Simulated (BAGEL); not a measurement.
# HF/STO-3G (density fitting with qzvpp-jkfit) run of CH3GaO (SMILES [H][Ga]([H])([H])<-[C-]#[O+])

Aim: the electronic atomisation energy of CH3GaO at HF/STO-3G (density fitting with qzvpp-jkfit), from 5 runs. 

Program for the calculation: BAGEL 1.2.2.

21 further runs of the same task are left out: 3 that didn't finish, 18 set aside as unsound or not needed.

## (1) Starting point

CH3GaO has 6 atoms, charge 0, and is taken as a singlet. SMILES: `[H][Ga]([H])([H])<-[C-]#[O+]`. Geometry: a GFN1-xTB relaxation, a rough one for these elements and not checked as a minimum.

Bond lengths: Ga1–C2 2.133 Å, C2–O3 1.121 Å, Ga1–H4 1.545 Å, Ga1–H5 1.543 Å, Ga1–H6 1.545 Å. Angles: Ga1–C2–O3 177.0°, C2–Ga1–H4 96.0°, C2–Ga1–H5 97.5°, C2–Ga1–H6 95.7°, H4–Ga1–H5 118.8°, H4–Ga1–H6 118.7°, H5–Ga1–H6 118.9°.

## (2) A single-point energy at HF/STO-3G (density fitting with qzvpp-jkfit)

input.json

```json
{ "bagel": [

{
  "title": "molecule",
  "basis": "sto-3g",
  "df_basis": "qzvpp-jkfit",
  "angstrom": true,
  "geometry": [
    { "atom": "Ga", "xyz": [   -0.013780,    0.006820,   -0.811750 ] },
    { "atom": "C", "xyz": [    0.011520,    0.019460,    1.321310 ] },
    { "atom": "O", "xyz": [    0.042620,   -0.030650,    2.440900 ] },
    { "atom": "H", "xyz": [    1.520390,    0.007120,   -0.990510 ] },
    { "atom": "H", "xyz": [   -0.785240,    1.327580,   -1.012910 ] },
    { "atom": "H", "xyz": [   -0.775520,   -1.330330,   -0.947040 ] }
  ]
},
{
  "title": "hf"
},
{
  "title": "print",
  "file": "orbitals.molden",
  "orbitals": true
}

]}
```

Started as:

```
$ BAGEL_NUM_THREADS=1 BAGEL input.json > input.out
```

The log of the run:

```text
* using 1 threads per process

  ===============================================================
  ===============================================================

  *** Geometry ***

  { "atom" : "Ga", "xyz" : [     -0.026040,      0.012888,     -1.533985 ] },
  { "atom" : "C", "xyz" : [      0.021770,      0.036774,      2.496914 ] },
  { "atom" : "O", "xyz" : [      0.080540,     -0.057920,      4.612632 ] },
  { "atom" : "H", "xyz" : [      2.873121,      0.013455,     -1.871793 ] },
  { "atom" : "H", "xyz" : [     -1.483889,      2.508763,     -1.914122 ] },
  { "atom" : "H", "xyz" : [     -1.465520,     -2.513959,     -1.789646 ] },

  Number of auxiliary basis functions:      472

  Since a DF basis is specified, we compute 2- and 3-index integrals:
    o Being stored without compression. Storage requirement is 0.004 GB

  Number of basis functions:       31
  Number of electrons      :       48

    * METHOD: MOLECULE                             0.15

  *** RHF ***

  === Nuclear Repulsion ===
   148.4291407331

      * DIIS with orbital gradients will be used.

  === RHF iteration (sto-3g) ===
      0      -2013.77036697          0.01679107           0.02
      1      -2013.81333581          0.01401319           0.02
      2      -2013.84572881          0.00130588           0.02
[... 12 lines of this table left out ...]
     15      -2013.84716276          0.00000001           0.02
    * SCF iteration converged.

    * Permanent dipole moment:
           (   -0.011423,    -0.016795,    -1.325927) a.u.

    * METHOD: HF                                   0.41

    * METHOD: PRINT                                0.00

  ===============================================================
```

Run time: 0.68 s. Hardware: 1 thread of Arm Neoverse V1, shared host.

## (3) The C atom at the same level

input.json

```json
{ "bagel": [

{
  "title": "molecule",
  "basis": "sto-3g",
  "df_basis": "qzvpp-jkfit",
  "angstrom": true,
  "geometry": [
    { "atom": "C", "xyz": [       0.000000,       0.000000,       0.000000 ] }
  ]
},

{ "title": "uhf", "charge": 0, "nopen": 2 },

{ "title": "print", "file": "orbitals.molden", "orbitals": true }

]}
```

Run the same way, it converges to -37.19852 Eh (log not shown).

## (4) The Ga atom at the same level

input.json

```json
{ "bagel" : [

{
  "title" : "molecule",
  "basis" : "sto-3g",
  "df_basis" : "qzvpp-jkfit",
  "angstrom" : true,
  "geometry" : [
    { "atom" : "Ga", "xyz" : [       0.000000,       0.000000,       0.000000 ] }
  ]
},

{ "title" : "uhf", "nopen" : 1 },

{ "title" : "print", "file" : "orbitals.molden", "orbitals" : true }

]}
```

Run the same way, it converges to -1900.72867 Eh (log not shown).

## (5) The H atom, same level

input.json

```json
{ "bagel": [

{
  "title": "molecule",
  "basis": "sto-3g",
  "df_basis": "qzvpp-jkfit",
  "angstrom": true,
  "geometry": [
    { "atom": "H", "xyz": [       0.000000,       0.000000,       0.000000 ] }
  ]
},

{
  "title": "uhf",
  "nopen": 1
},

{
  "title": "print",
  "file": "orbitals.molden",
  "orbitals": true
}

]}
```

Run the same way, it converges to -0.46658 Eh (log not shown).

## (6) The O atom

input.json

```json
{ "bagel" : [

{
  "title" : "molecule",
  "basis" : "sto-3g",
  "df_basis" : "qzvpp-jkfit",
  "angstrom" : true,
  "geometry" : [
    { "atom" : "O", "xyz" : [    0.000000,    0.000000,    0.000000 ] }
  ]
},
{
  "title" : "uhf",
  "nopen" : 2
},
{
  "title" : "print",
  "file" : "orbitals.molden",
  "orbitals" : true
}

]}
```

Run the same way, it converges to -73.80422 Eh (log not shown).

## (7) Summary of results

At HF/STO-3G (density fitting with qzvpp-jkfit):

| quantity | value |
| --- | --- |
| molecule: total energy | -2013.84716 Eh |
| molecule: dipole moment | 3.37 D |
| molecule: HOMO energy | -6.81 eV |
| molecule: LUMO energy | 5.61 eV |
| molecule: HOMO–LUMO gap | 12.43 eV |
| C atom: total energy | -37.19852 Eh |
| C atom: dipole moment | 0.00 D |
| C atom: ⟨S²⟩ | 2.000 |
| Ga atom: total energy | -1900.72867 Eh |
| Ga atom: dipole moment | 0.00 D |
| Ga atom: ⟨S²⟩ | 0.750 |
| H atom: total energy | -0.46658 Eh |
| H atom: dipole moment | 0.00 D |
| H atom: ⟨S²⟩ | 0.750 |
| O atom: total energy | -73.80422 Eh |
| O atom: dipole moment | 0.00 D |
| O atom: ⟨S²⟩ | 2.000 |
| electronic atomisation energy | 19.484 eV |

Taking the molecule apart into free atoms costs 19.48 eV (449 kcal/mol), before zero-point energy and without spin-orbit coupling. Hartree–Fock lacks the correlation of the bonding pairs, which as a rule makes this value much too low; in minimal bases other errors can mask that. In a minimal basis such a difference can be off by several eV, whatever the method.
